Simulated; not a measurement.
**Cu: a trial structure relaxed**

Where does Cu go from the start given, grey arsenic (A7) type (R-3m, No. 166)?

Method: DFT r2SCAN, scalar-relativistic, plane waves, PAW.

## 1. The starting structure

The structure is trigonal, space group R-3m (No. 166). The conventional cell has a = 3.100 Å, b = 3.100 Å, c = 8.624 Å, α = 90.00°, β = 90.00°, γ = 120.00°. Around Cu (site symmetry 3m) lie 3 Cu at 2.08 Å.

Coordinates:

```cif
data_structure
_symmetry_space_group_name_H-M 'P 1'
_symmetry_Int_Tables_number 1
_cell_length_a 3.3863
_cell_length_b 3.3863
_cell_length_c 3.3863
_cell_angle_alpha 54.487
_cell_angle_beta 54.487
_cell_angle_gamma 54.487
_cell_volume 23.93
loop_
_atom_site_label
_atom_site_type_symbol
_atom_site_fract_x
_atom_site_fract_y
_atom_site_fract_z
_atom_site_occupancy
Cu1 Cu 0.22754 0.22754 0.22754 1
Cu2 Cu 0.77246 0.77246 0.77246 1
```

## 2. A first look at the start

Input file input.yaml:

```yaml
crystal:
  lattice:
    - [1.5501307534, 0.8949684078, 2.8745316323]
    - [-1.5501307534, 0.8949684078, 2.8745316323]
    - [0.0, -1.7899368155, 2.8745316323]
  atoms:
    - { symbol: Cu, position: [0.22754, 0.22754, 0.22754] }
    - { symbol: Cu, position: [0.77246, 0.77246, 0.77246] }
basis:
  ecutwfc: 500
kpoints:
  mp_grid: { grid: [9, 9, 9] }
hamiltonian:
  xc: r2scan
scf:
  occupations: { method: gaussian, width: 0.1 }
  lower_state_search: "off"
output:
  forces: true
  stress: true
  eigenvalues: true
```

The log of the run, shortened:

```text
[...]
SCF converged after 8 iterations
Free energy (F): -13260.547900 eV
[...]
E sigma→0 (E₀):  -13260.546283 eV
Entropy (-TS):   -0.003234 eV (-1.617 meV/atom)
Fermi energy:    16.249025 eV
[...]
--- Forces (eV/Å), atoms counted from 1 ---
  atom   1  Cu     0.00000000     0.00000000     4.45988011
  atom   2  Cu     0.00000000    -0.00000000    -4.45988011
[...]
--- Stress (GPa, compression-positive) ---
       33.875334       0.000000       0.000000
        0.000000      33.875334      -0.000000
       -0.000000      -0.000000      26.350516
  P = ⅓ Tr σ = 31.3671 GPa (313.671 kbar)
--- Band table (eV; the first three rows and the last of 85) ---
  k-point 0: bands = ["-100.2913", "-100.1738", "-56.2155", "-56.2155", "-56.1362", "-55.9594", "-55.9594", "-55.9571", "6.8513", "11.4317", "11.4317", "11.6858", "11.7774", "11.7774", "14.2068", "14.7134", "14.7134", "15.3557", "15.3557", "25.8834", "29.5089", "29.5089", "29.8605"]
[...]
```

Wall time 4.2 s (1 thread of an x86-64 CPU, shared host); peak memory 0.46 GiB.

From the probe: pressure 31.4 GPa, largest force 4.46 eV/Å, gap on this mesh none (metal). With stress or forces this large, a rough relaxation on a coarse mesh goes ahead of the careful one.

## 3. Rough relaxation on the coarse mesh

Edit input.yaml of step 2 so:

```diff
@@ -11,3 +11,3 @@
 kpoints:
-  mp_grid: { grid: [9, 9, 9] }
+  mp_grid: { grid: [6, 6, 6] }
 hamiltonian:
@@ -21 +21,6 @@
   eigenvalues: true
+relax:
+  adjacent_minimum: "off"
+  f_tol: 0.04
+  max_steps: 70
+  cell: { stress_tol: 0.4 }
```

The log of the run:

```text
Warning: RAYON_NUM_THREADS=1 ignored (pool sized by the plan → 1); use --threads N
Engine: dft, x86_64-unknown-linux-gnu
Pseudopotentials: kind: paw
Pseudopotential: Cu, paw, valence charge 19, recommended cutoff 500 eV (meta_gga), Cu.paw
Functional definition: r2SCAN
  parameter k0 = 0.174
  parameter k1 = 0.065
  parameter a1 = 4.9479
  exchange = r2scan_x(k0 = k0, k1 = k1, a1 = a1)
  correlation = r2scan_c
Crystal: 2 atoms, lattice volume = 23.927 Å³
Basis set: ecut = 500 eV, 605 PW (Γ), exchange–correlation on 100×100×100 points (64 copies of the dense FFT grid, shifted against one another)
Bands: 23, of which v1, the nominal top of the filled ones, is band 19 counted from 1 (18 counted from 0)
Symmetry: 12 space group operations
Space group: R-3m (ITA 166), of the structure as read, at distance tolerance 2.9e-5 Å
k-points: 32 of 216
Non-local potential: Cu, projectors of the file, l = 0: 3, l = 1: 2, l = 2: 3, l = 3: 1
PAW form: soft (Blöchl's): semilocal exchange-correlation on the pseudo side does not see the compensation charge
PAW frozen core: Cu, regenerated for the run's functional (the file was generated under x = pbe(κ = 0.804, μ = 0.2195149727645171), c = pbe(β = 0.06672455060314922))
PAW one-centre angular grid: Cu, 590 points (default); XC on 160 Gauss nodes
Initial density: superposition of atomic densities (neutral atoms: chi_scale 0, normalization atom), corrected by the library's trained network
Initial wavefunctions: pseudopotential atomic-orbital guess
Functional: x = r2scan, c = r2scan; τ floored in thin density (d = 2e-4 eV/Å³)
SCF iter   1: F=-13260.378139 eV  HF=-13260.562494 eV  |F-HF|=1.84e-1  |Δ(HF+E_count)|=         —  Δρ=4.19e-2  dr2=2.32e-1  dr2_τ=4.43e-3  ethr=1.77e-3  ⟨swp⟩=5.2  Hψ=2861  notcnv=0
preconditioner: auto → Kerker (q_TF=auto, 2.947 Å⁻¹)  [metal: Δε(μ)=0.042 eV  Ē_g=11.109 eV  σ=0.100 eV  W_gap=0.23  n_scr=14 (ndim 8)  ℏωp=35.6 eV  f_vac=0.000  D(μ)=1.25/eV (n_scr^D=14)]
SCF iter   2: F=-13260.495583 eV  HF=-13260.542111 eV  |F-HF|=4.65e-2  |Δ(HF+E_count)|=   2.04e-2  Δρ=9.45e-3  dr2=6.26e-3  dr2_τ=2.70e-3  ethr=6.12e-4  ⟨swp⟩=2.1  Hψ=1593  notcnv=0
preconditioner: auto → none  [insulator: Δε(μ)=0.118 eV  Ē_g=10.871 eV  σ=0.100 eV  W_gap=0.57  n_scr=14 (ndim 8)  ℏωp=35.6 eV  f_vac=0.000  D(μ)=0.92/eV (n_scr^D=8)  ε∞_Penn≈11.7]
SCF iter   3: F=-13260.524572 eV  HF=-13260.529477 eV  |F-HF|=4.91e-3  |Δ(HF+E_count)|=   1.26e-2  Δρ=6.88e-3  dr2=7.86e-3  dr2_τ=4.90e-5  ethr=1.65e-5  ⟨swp⟩=2.0  Hψ=1600  notcnv=0
SCF iter   4: F=-13260.527272 eV  HF=-13260.527267 eV  |F-HF|=5.33e-6  |Δ(HF+E_count)|=   2.21e-3  Δρ=9.54e-4  dr2=6.50e-5  dr2_τ=6.86e-6  ethr=1.65e-5  ⟨swp⟩=1.8  Hψ=1178  notcnv=0
SCF iter   5: F=-13260.527357 eV  HF=-13260.527358 eV  |F-HF|=1.05e-6  |Δ(HF+E_count)|=   9.08e-5  Δρ=5.98e-4  dr2=3.67e-5  dr2_τ=3.35e-7  ethr=1.71e-7  ⟨swp⟩=2.0  Hψ=1379  notcnv=0
SCF iter   6: F=-13260.527382 eV  HF=-13260.527381 eV  |F-HF|=7.75e-7  |Δ(HF+E_count)|=   2.35e-5  Δρ=5.98e-5  dr2=3.49e-7  dr2_τ=1.87e-8  ethr=9.67e-8  ⟨swp⟩=2.0  Hψ=1090  notcnv=0
SCF iter   7: F=-13260.527382 eV  HF=-13260.527382 eV  |F-HF|=3.18e-8  |Δ(HF+E_count)|=   9.84e-7  Δρ=1.33e-5  dr2=3.37e-8  dr2_τ=2.95e-10  ethr=2.63e-10  ⟨swp⟩=6.0  Hψ=3245  notcnv=0
SCF 1 converged in 7 iterations: F = -13260.527382 eV  dr2 = 3.37e-8
relax step   1: F+E_penalty+E_count = -13260.52738249 eV  Δ(F+E_penalty+E_count) = +0.000e0 eV  max|allowed force component| = 4.462e0 eV/Å  Δτ_max = 0.0000 Å  P = +31.096 GPa  Ω = 23.927 Å³  (7 SCF iters, dr2 threshold 1.00e-7 eV, accepted)
Crystal: 2 atoms, lattice volume = 25.685 Å³
Basis set: ecut = 500 eV, 659 PW (Γ), exchange–correlation on 100×100×100 points (64 copies of the dense FFT grid, shifted against one another)
Initial density: handed on by an earlier stage of this run
Initial wavefunctions: those handed on with the density
iter 1 solved again at ethr=3.53e-4 eV; its pass at ethr=3.10e-3 eV (dr2=1.34e-1 eV) is discarded
SCF iter   1: F=-13261.083954 eV  HF=-13260.754095 eV  |F-HF|=3.30e-1  |Δ(HF+E_count)|=         —  Δρ=2.93e-2  dr2=1.34e-1  dr2_τ=9.32e-1  ethr=3.53e-4  ⟨swp⟩=1.0  Hψ=4105  notcnv=0
preconditioner: auto → none  [insulator: Δε(μ)=0.195 eV  Ē_g=10.415 eV  σ=0.100 eV  W_gap=0.77  n_scr=14 (ndim 8)  ℏωp=34.4 eV  f_vac=0.000  D(μ)=0.61/eV (n_scr^D=0)  ε∞_Penn≈11.9]
SCF iter   2: F=-13261.012542 eV  HF=-13261.285956 eV  |F-HF|=2.73e-1  |Δ(HF+E_count)|=   5.32e-1  Δρ=4.13e-2  dr2=2.35e-1  dr2_τ=2.68e-3  ethr=3.53e-4  ⟨swp⟩=3.1  Hψ=1674  notcnv=0
SCF iter   3: F=-13261.200476 eV  HF=-13261.230187 eV  |F-HF|=2.97e-2  |Δ(HF+E_count)|=   5.58e-2  Δρ=1.47e-2  dr2=3.08e-2  dr2_τ=4.51e-4  ethr=3.53e-4  ⟨swp⟩=2.4  Hψ=1510  notcnv=0  defer=1
SCF iter   4: F=-13261.221885 eV  HF=-13261.222527 eV  |F-HF|=6.42e-4  |Δ(HF+E_count)|=   7.66e-3  Δρ=4.28e-3  dr2=1.89e-3  dr2_τ=3.96e-5  ethr=8.10e-5  ⟨swp⟩=2.0  Hψ=1324  notcnv=0  defer=1
SCF iter   5: F=-13261.223080 eV  HF=-13261.222987 eV  |F-HF|=9.28e-5  |Δ(HF+E_count)|=   4.60e-4  Δρ=9.98e-4  dr2=1.44e-4  dr2_τ=1.63e-6  ethr=4.99e-6  ⟨swp⟩=2.0  Hψ=1205  notcnv=0  defer=1
SCF iter   6: F=-13261.223087 eV  HF=-13261.223115 eV  |F-HF|=2.74e-5  |Δ(HF+E_count)|=   1.28e-4  Δρ=4.42e-4  dr2=2.89e-5  dr2_τ=2.64e-7  ethr=3.80e-7  ⟨swp⟩=2.0  Hψ=1316  notcnv=0  defer=1
SCF iter   7: F=-13261.223108 eV  HF=-13261.223109 eV  |F-HF|=1.08e-6  |Δ(HF+E_count)|=   5.84e-6  Δρ=8.66e-5  dr2=1.53e-6  dr2_τ=1.27e-8  ethr=7.59e-8  ⟨swp⟩=2.1  Hψ=1001  notcnv=0  defer=1
SCF iter   8: F=-13261.223108 eV  HF=-13261.223108 eV  |F-HF|=7.40e-8  |Δ(HF+E_count)|=   3.24e-7  Δρ=2.08e-5  dr2=1.28e-7  dr2_τ=6.63e-10  ethr=5.26e-10  ⟨swp⟩=3.4  Hψ=3183  notcnv=0
SCF 2 converged in 8 iterations: F = -13261.223108 eV  dr2 = 1.28e-7
relax step   2: F+E_penalty+E_count = -13261.22310831 eV  Δ(F+E_penalty+E_count) = -6.957e-1 eV  max|allowed force component| = 2.337e0 eV/Å  Δτ_max = 0.0713 Å  P = +8.660 GPa  Ω = 25.685 Å³  energy of the carried Pulay correction = -1.306e-3 eV  (8 SCF iters, dr2 threshold 2.00e-7 eV, accepted)
Crystal: 2 atoms, lattice volume = 26.061 Å³
Basis set: ecut = 500 eV, 683 PW (Γ), exchange–correlation on 100×100×100 points (64 copies of the dense FFT grid, shifted against one another)
iter 1 solved again at ethr=1.63e-4 eV; its pass at ethr=3.10e-3 eV (dr2=6.18e-2 eV) is discarded
SCF iter   1: F=-13261.512987 eV  HF=-13260.848976 eV  |F-HF|=6.64e-1  |Δ(HF+E_count)|=         —  Δρ=1.97e-2  dr2=6.17e-2  dr2_τ=1.48e0  ethr=1.63e-4  ⟨swp⟩=1.0  Hψ=4740  notcnv=0
preconditioner: auto → none  [insulator: Δε(μ)=0.118 eV  Ē_g=10.185 eV  σ=0.100 eV  W_gap=0.57  n_scr=14 (ndim 8)  ℏωp=34.1 eV  f_vac=0.000  D(μ)=0.83/eV (n_scr^D=2)  ε∞_Penn≈12.2]
SCF iter   2: F=-13261.578281 eV  HF=-13261.611898 eV  |F-HF|=3.36e-2  |Δ(HF+E_count)|=   7.63e-1  Δρ=1.31e-2  dr2=4.28e-2  dr2_τ=1.79e-3  ethr=1.62e-4  ⟨swp⟩=2.8  Hψ=1655  notcnv=0
SCF iter   3: F=-13261.596190 eV  HF=-13261.600031 eV  |F-HF|=3.84e-3  |Δ(HF+E_count)|=   1.19e-2  Δρ=5.74e-3  dr2=8.29e-3  dr2_τ=1.15e-4  ethr=1.13e-4  ⟨swp⟩=2.1  Hψ=1350  notcnv=0
SCF iter   4: F=-13261.593649 eV  HF=-13261.600252 eV  |F-HF|=6.60e-3  |Δ(HF+E_count)|=   2.21e-4  Δρ=6.93e-3  dr2=6.39e-3  dr2_τ=5.68e-5  ethr=2.18e-5  ⟨swp⟩=2.0  Hψ=1455  notcnv=0
SCF iter   5: F=-13261.599138 eV  HF=-13261.599352 eV  |F-HF|=2.14e-4  |Δ(HF+E_count)|=   9.00e-4  Δρ=1.08e-3  dr2=4.82e-4  dr2_τ=7.20e-6  ethr=1.68e-5  ⟨swp⟩=2.0  Hψ=1247  notcnv=0
SCF iter   6: F=-13261.599292 eV  HF=-13261.599293 eV  |F-HF|=2.68e-7  |Δ(HF+E_count)|=   5.93e-5  Δρ=1.98e-4  dr2=4.80e-6  dr2_τ=1.20e-7  ethr=1.27e-6  ⟨swp⟩=2.0  Hψ=1230  notcnv=0
SCF iter   7: F=-13261.599291 eV  HF=-13261.599293 eV  |F-HF|=1.52e-6  |Δ(HF+E_count)|=   3.11e-7  Δρ=9.27e-5  dr2=2.91e-6  dr2_τ=3.57e-8  ethr=1.26e-8  ⟨swp⟩=2.0  Hψ=1332  notcnv=0
SCF iter   8: F=-13261.599292 eV  HF=-13261.599292 eV  |F-HF|=2.19e-7  |Δ(HF+E_count)|=   5.09e-7  Δρ=3.38e-5  dr2=4.28e-7  dr2_τ=1.32e-9  ethr=7.65e-9  ⟨swp⟩=2.6  Hψ=1131  notcnv=0
SCF iter   9: F=-13261.599292 eV  HF=-13261.599292 eV  |F-HF|=3.17e-8  |Δ(HF+E_count)|=   8.36e-8  Δρ=1.24e-5  dr2=5.96e-8  dr2_τ=1.55e-10  ethr=5.26e-10  ⟨swp⟩=5.1  Hψ=3033  notcnv=0
SCF 3 converged in 9 iterations: F = -13261.599292 eV  dr2 = 5.96e-8
relax step   3: F+E_penalty+E_count = -13261.59929224 eV  Δ(F+E_penalty+E_count) = -3.762e-1 eV  max|allowed force component| = 5.565e-1 eV/Å  Δτ_max = 0.0940 Å  P = -0.111 GPa  Ω = 26.061 Å³  energy of the carried Pulay correction = -1.573e-3 eV  (9 SCF iters, dr2 threshold 2.00e-7 eV, accepted)
[... from here on, the SCF cycles and remarks between the steps are left out ...]
relax step   4: F+E_penalty+E_count = -13261.74822933 eV  Δ(F+E_penalty+E_count) = -1.489e-1 eV  max|allowed force component| = 4.189e-1 eV/Å  Δτ_max = 0.0481 Å  P = -1.702 GPa  Ω = 25.854 Å³  energy of the carried Pulay correction = -1.426e-3 eV  (8 SCF iters, dr2 threshold 2.00e-7 eV, accepted)
relax step   5: F+E_penalty+E_count = -13261.87922899 eV  Δ(F+E_penalty+E_count) = -1.310e-1 eV  max|allowed force component| = 5.423e-1 eV/Å  Δτ_max = 0.0042 Å  P = -2.881 GPa  Ω = 25.518 Å³  energy of the carried Pulay correction = -1.185e-3 eV  (7 SCF iters, dr2 threshold 2.00e-7 eV, accepted)
relax step   6: F+E_penalty+E_count = -13262.05152378 eV  Δ(F+E_penalty+E_count) = -1.723e-1 eV  max|allowed force component| = 4.580e-1 eV/Å  Δτ_max = 0.0063 Å  P = -2.346 GPa  Ω = 24.567 Å³  energy of the carried Pulay correction = -4.861e-4 eV  (8 SCF iters, dr2 threshold 2.00e-7 eV, accepted)
relax step   7: F+E_penalty+E_count = -13262.21146615 eV  Δ(F+E_penalty+E_count) = -1.599e-1 eV  max|allowed force component| = 9.200e-2 eV/Å  Δτ_max = 0.0143 Å  P = -2.775 GPa  Ω = 23.839 Å³  energy of the carried Pulay correction = +6.832e-5 eV  (8 SCF iters, dr2 threshold 2.00e-7 eV, accepted)
relax step   8: F+E_penalty+E_count = -13262.30189779 eV  Δ(F+E_penalty+E_count) = -9.043e-2 eV  max|allowed force component| = 5.383e-2 eV/Å  Δτ_max = 0.0015 Å  P = +0.585 GPa  Ω = 22.604 Å³  energy of the carried Pulay correction = +1.048e-3 eV  (8 SCF iters, dr2 threshold 2.00e-7 eV, accepted)
relax step   9: F+E_penalty+E_count = -13262.30483363 eV  Δ(F+E_penalty+E_count) = -2.936e-3 eV  max|allowed force component| = 5.064e-4 eV/Å  Δτ_max = 0.0018 Å  P = -0.470 GPa  Ω = 22.586 Å³  energy of the carried Pulay correction = +1.062e-3 eV  (6 SCF iters, dr2 threshold 2.00e-7 eV, accepted)
relax step  10: F+E_penalty+E_count = -13262.30496475 eV  Δ(F+E_penalty+E_count) = -1.311e-4 eV  max|allowed force component| = 1.651e-4 eV/Å  Δτ_max = 0.0000 Å  P = +0.054 GPa  Ω = 22.522 Å³  energy of the carried Pulay correction = +1.115e-3 eV  (6 SCF iters, dr2 threshold 2.00e-7 eV, accepted)
relax step  11: F+E_penalty+E_count = -13262.37206864 eV  Δ(F+E_penalty+E_count) = -6.710e-2 eV  max|allowed force component| = 1.571e-4 eV/Å  Δτ_max = 0.0000 Å  P = +4.248 GPa  Ω = 22.522 Å³  stress off target by 1.23e1 GPa  SCF on the basis re-selected at this cell (its energy is not comparable with the rows above)  (7 SCF iters)
relax step  12: F+E_penalty+E_count = -13262.40224925 eV  Δ(F+E_penalty+E_count) = -3.018e-2 eV  max|allowed force component| = 6.320e-7 eV/Å  Δτ_max = 0.0000 Å  P = +1.959 GPa  Ω = 22.721 Å³  energy of the carried Pulay correction = -1.321e-4 eV  (6 SCF iters, dr2 threshold 2.00e-7 eV, accepted)
relax step  13: F+E_penalty+E_count = -13262.41091482 eV  Δ(F+E_penalty+E_count) = -8.666e-3 eV  max|allowed force component| = 8.561e-6 eV/Å  Δτ_max = 0.0000 Å  P = -0.085 GPa  Ω = 22.956 Å³  energy of the carried Pulay correction = -2.771e-4 eV  (7 SCF iters, dr2 threshold 2.00e-7 eV, accepted)
relax step  14: F+E_penalty+E_count = -13262.41125148 eV  Δ(F+E_penalty+E_count) = -3.367e-4 eV  max|allowed force component| = 9.866e-4 eV/Å  Δτ_max = 0.0000 Å  P = +0.067 GPa  Ω = 22.928 Å³  energy of the carried Pulay correction = -2.670e-4 eV  (5 SCF iters, dr2 threshold 2.00e-7 eV, accepted)
iter 1 solved again at ethr=3.92e-9 eV; its pass at ethr=3.10e-3 eV (dr2=1.49e-6 eV) is discarded
SCF iter   1: F=-13262.411664 eV  HF=-13262.411579 eV  |F-HF|=8.54e-5  |Δ(HF+E_count)|=         —  Δρ=3.31e-4  dr2=1.39e-6  dr2_τ=2.47e-6  ethr=3.92e-9  ⟨swp⟩=3.0  Hψ=5075  notcnv=0
preconditioner: auto → none  [insulator: Δε(μ)=0.136 eV  Ē_g=11.623 eV  σ=0.100 eV  W_gap=0.61  n_scr=8 (ndim 8)  ℏωp=36.4 eV  f_vac=0.000  D(μ)=0.80/eV (n_scr^D=2)  ε∞_Penn≈10.8]
SCF iter   2: F=-13262.411664 eV  HF=-13262.411640 eV  |F-HF|=2.43e-5  |Δ(HF+E_count)|=   6.12e-5  Δρ=1.65e-4  dr2=3.12e-7  dr2_τ=2.16e-6  ethr=3.65e-9  ⟨swp⟩=2.0  Hψ=1082  notcnv=0
SCF iter   3: F=-13262.411664 eV  HF=-13262.411664 eV  |F-HF|=5.01e-8  |Δ(HF+E_count)|=   2.44e-5  Δρ=1.18e-5  dr2=1.52e-8  dr2_τ=5.05e-9  ethr=8.21e-10  ⟨swp⟩=2.0  Hψ=1088  notcnv=0
SCF iter   4: F=-13262.411664 eV  HF=-13262.411664 eV  |F-HF|=1.03e-8  |Δ(HF+E_count)|=   4.55e-8  Δρ=6.15e-6  dr2=3.71e-9  dr2_τ=1.09e-9  ethr=4.00e-11  ⟨swp⟩=2.0  Hψ=1093  notcnv=0
SCF iter   5: F=-13262.411664 eV  HF=-13262.411664 eV  |F-HF|=1.74e-9  |Δ(HF+E_count)|=   1.09e-8  Δρ=3.56e-6  dr2=1.12e-9  dr2_τ=2.12e-10  ethr=3.37e-12  ⟨swp⟩=4.0  Hψ=2609  notcnv=0
SCF 15 converged in 5 iterations: F = -13262.411664 eV  dr2 = 1.12e-9
relax step  15: F+E_penalty+E_count = -13262.41166433 eV  Δ(F+E_penalty+E_count) = -4.129e-4 eV  max|allowed force component| = 1.006e-3 eV/Å  Δτ_max = 0.0000 Å  P = +0.078 GPa  Ω = 22.928 Å³  stress off target by 1.18e-1 GPa  SCF on the basis re-selected at this cell (its energy is not comparable with the rows above)  (5 SCF iters)
basis re-selected at this cell: Δ(F+E_penalty+E_count) = -4.129e-4 eV, ΔP = +0.011 GPa vs the last step (what re-selecting the basis moved, of the pressure what is left beyond the Pulay correction that the steps carried, after the strain that the cell walked since its last selection, with what the two solves' SCF thresholds leave and, on support functions, any second-order correction that the steps lacked; it is no measure of the basis error at this ecutwfc). This SCF's stress stands 1.18e-1 GPa from its target on what of the cell is left free (relax.cell.stress_tol is 4.00e-1 GPa) and its largest allowed force component is 1.01e-3 eV/Å (relax.f_tol is 4.00e-2 eV/Å): within both
SCF converged after 5 iterations
Free energy (F): -13262.411664 eV
Harris-Foulkes:  -13262.411664 eV  (|F-HF|=1.74e-9)
Internal energy: -13262.407669 eV  (E = F + TS)
E sigma→0 (E₀):  -13262.409667 eV
Entropy (-TS):   -0.003995 eV (-1.998 meV/atom)
Fermi energy:    17.106444 eV
--- Per-component energies (eV) ---
  E_band       = -751.383102
  E_kinetic    = 599.950993
  E_local      = -8012.177720  (includes V_loc(G=0)·N_el)
  E_nonlocal   = 790.560080
  E_hartree    = 3541.927798
  E_xc         = -167.843420
  E_vxc        = -249.715774  (∫ρ·V_xc dr)
  E_paw        = -3356.034746  (= ΣΔE_a)
  E_vpaw       = -981.833963  (= ΣTr[D̂ρ^β])
  E_aug_tail   = 0.000292  (compensation charges beyond the density's cutoff)
  E_vtau       = 17.980701  (kinetic-family band-sum trace: ∫τ·v_τ [+ j·A + Jᵃ·Aᵃ] dr)
  E_ewald      = -6658.188731
  E_core_change = -0.602216  (= ΣΔE_core)
  E_smearing   = -0.003995  (= −TS)
  E_closure    = -0.000000  (closes the sum)
  Σ components = -13262.411664   (vs F -13262.411664, Δ=0.00e0)
--- Forces (eV/Å), atoms counted from 1 ---
  atom   1  Cu     0.00000000    -0.00000000    -0.00100641
  atom   2  Cu     0.00000000     0.00000000     0.00100641
  max |Σ_I F_I| component: 2.17e-19 eV/Å
--- Stress (GPa, compression-positive) ---
        0.117866      -0.000000       0.000000
        0.000000       0.117866      -0.000000
        0.000000      -0.000000      -0.000893
  P = ⅓ Tr σ = 0.0783 GPa (0.783 kbar)
--- Band table (eV; the first three rows and the last of 32) ---
  k-point 0: bands = ["-99.3170", "-99.2992", "-55.2166", "-55.0848", "-55.0848", "-55.0841", "-55.0636", "-55.0636", "7.2384", "11.8277", "13.9291", "13.9291", "13.9502", "13.9502", "14.0745", "14.8600", "14.8600", "15.5007", "15.5007", "16.2614", "21.6687", "38.9649", "40.0928"]
  k-point 1: bands = ["-99.3135", "-99.2980", "-55.2051", "-55.1046", "-55.0905", "-55.0888", "-55.0867", "-55.0704", "8.1929", "12.3155", "13.5768", "13.7295", "14.1242", "14.2191", "14.2266", "14.2298", "14.7051", "14.9467", "15.3954", "18.3759", "22.2534", "32.5033", "36.2867"]
  k-point 2: bands = ["-99.3054", "-99.2965", "-55.1756", "-55.1434", "-55.1336", "-55.1096", "-55.0957", "-55.0851", "10.6690", "12.9143", "13.0413", "13.3076", "13.8123", "14.0535", "14.3979", "14.7391", "15.2503", "15.2758", "15.2788", "20.8381", "23.5015", "26.3839", "29.6749"]
  k-point 31: bands = ["-99.3081", "-99.3081", "-55.1506", "-55.1505", "-55.0742", "-55.0742", "-55.0742", "-55.0742", "9.5693", "9.5698", "13.7509", "13.7513", "14.1691", "14.1691", "14.1692", "14.1692", "14.9143", "14.9143", "14.9146", "14.9146", "31.0468", "31.0483", "40.5046"]
--- Relaxed structure (13 steps of the walk, 13 accepted, 2 SCFs on fresh bases) ---
  F+E_penalty+E_count = -13262.41166433 eV   max|allowed force component| = 1.006e-3 eV/Å   (the final SCF, on the basis selected at the relaxed cell)
  cell:  # Å, volume = 22.9277 Å³
    - [1.2754714728862662, 0.7363937982381631, 4.068442464717849]
    - [-1.2754714728862662, 0.7363937982381631, 4.068442464717849]
    - [2.1325507435967283e-33, -1.4727875964055597, 4.0684424647306585]
  atoms:
    - { symbol: Cu, position: [0.2500048700340874, 0.2500048700340874, 0.2500048700340874] }
    - { symbol: Cu, position: [0.749995129965913, 0.749995129965913, 0.7499951299659129] }
```

Run time: 28 s. Hardware: 1 thread of an x86-64 CPU, shared host; peak memory 0.51 GiB.

Step by step:

| step | energy from step 1 (eV/cell) | largest force component (eV/Å) | pressure (GPa) | volume (Å³) |
| --- | --- | --- | --- | --- |
| 1 | 0.0000 | 4.4625 | 31.10 | 23.93 |
| 2 | -0.6957 | 2.3371 | 8.66 | 25.69 |
| 3 | -1.0719 | 0.5565 | -0.11 | 26.06 |
| 4 | -1.2208 | 0.4189 | -1.70 | 25.85 |
| 5 | -1.3518 | 0.5423 | -2.88 | 25.52 |
| 6 | -1.5241 | 0.4580 | -2.35 | 24.57 |
| 7 | -1.6841 | 0.0920 | -2.77 | 23.84 |
| 8 | -1.7745 | 0.0538 | 0.58 | 22.60 |
| 9 | -1.7775 | 0.0005 | -0.47 | 22.59 |
| 10 | -1.7776 | 0.0002 | 0.05 | 22.52 |
| 11 | -1.8447 | 0.0002 | 4.25 | 22.52 |
| 12 | -1.8749 | 0.0000 | 1.96 | 22.72 |
| 13 | -1.8835 | 0.0000 | -0.09 | 22.96 |
| 14 | -1.8839 | 0.0010 | 0.07 | 22.93 |
| 15 | -1.8843 | 0.0010 | 0.08 | 22.93 |

Step 1 is the start. Steps 11, 15 each repeat the geometry before them on a plane-wave basis chosen anew, so the energy can jump there without any move.

Lengths and angles in the start's conventional setting:

|  | before | after | change |
| --- | --- | --- | --- |
| a (Å) | 3.100 | 2.551 | -17.7 % |
| b (Å) | 3.100 | 2.551 | -17.7 % |
| c (Å) | 8.624 | 12.205 | +41.5 % |
| volume (Å³/atom) | 11.96 | 11.46 | -4.2 % |
| shortest distance (Å) | 2.075 | 2.511 | +21.0 % |
| space group (0.01 Å) | R-3m | R-3m | same |

The run keeps the 12 symmetry operations of the start, so it could not have lowered the symmetry.

(Part 1 of 2 ends here.)
